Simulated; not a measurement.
Write a Python script for the program's Python interface that makes a ladder of methods at one geometry of CH3FGeO, SMILES [F][GeH]1[CH2][O]1. Use (for the species named): Hartree-Fock, def2-SVP basis, multiplicity 1. The script varies functional: hf, r2scan, r2scan0, pbe, revpbe, lc_wpbe.

Contents of `ch3fgeo.xyz`:
```text
7

F    -2.23940   -0.04650    0.08600
Ge   -0.68740    0.38860   -0.52320
C     0.74050   -0.10900    0.61690
O     0.47870   -1.06230   -0.25030
H    -0.51230    0.78230   -2.02840
H     1.75990    0.34420    0.37600
H     0.52120   -0.36530    1.67720
```

The script, `methods_ch3fgeo.py`:
```python
'''One geometry of CH3FGeO, method by method.'''

from pathlib import Path
import argparse
import warnings

import dft as az
import numpy as np

parser = argparse.ArgumentParser(description='One geometry of CH3FGeO, method by method.')
parser.add_argument('--basis', required=True, help='Gaussian basis set')
args = parser.parse_args()

warnings.simplefilter('ignore', az.DeckWarning)

mol = az.Crystal.molecule_from_extxyz('ch3fgeo.xyz')

base = mol.calculation().basis(gaussian=args.basis)

print('functional    E (Ha)        dipole (D)   HOMO (eV)  LUMO (eV)')
for name in ['hf', 'r2scan', 'r2scan0', 'pbe', 'revpbe', 'lc_wpbe']:
    rep = base.functional(name).forces().orbitals().run(runs_dir='runs').report
    lines = Path(rep['orbitals_path']).read_text().splitlines()
    field_of = lambda key: [line.split('=')[1].strip() for line in lines if line.startswith(key)]
    orbitals = [(27.211386 * float(e), s, float(n)) for e, s, n in zip(field_of('Ene='), field_of('Spin='), field_of('Occup='))]
    homo = max(e for e, _, n in orbitals if n > 0.5)
    lumo = min(e for e, _, n in orbitals if n < 0.5)
    dipole = 4.803205 * np.linalg.norm(rep['charge_distribution']['dipole_moment_e_ang'])
    print(f'{name:10s} {rep["free_energy_ev"] / 27.211386246:14.6f} {dipole:9.3f} {homo:11.3f} {lumo:10.3f}')
```

```console
$ python methods_ch3fgeo.py --basis def2-SVP
functional    E (Ha)        dipole (D)   HOMO (eV)  LUMO (eV)
hf           -2288.795852     3.230      -9.834      1.814
r2scan       -2291.409201     2.376      -6.199     -2.167
r2scan0      -2291.354341     2.636      -7.317     -1.390
pbe          -2290.981033     2.206      -5.896     -2.282
revpbe       -2291.291080     2.189      -5.849     -2.213
lc_wpbe      -2291.115704     2.729      -9.633      0.759
```

What to keep in mind:
- Total energies depend on the basis set; only differences at equal settings carry meaning.
- The geometry is a force-field or estimated start, not a minimum of this method, and the basis set is short of its limit. A lower total doesn't mark the better method: functionals have no common bound, and MP2 and coupled cluster aren't variational.
- Levels such as HOMO and LUMO are orbital energies: with these approximate functionals they aren't the ionisation energy and electron affinity, and their gap isn't the fundamental gap.
- Timing: 18 s on 1 thread of Arm Neoverse V2 (shared host), peak memory 0.27 GiB.
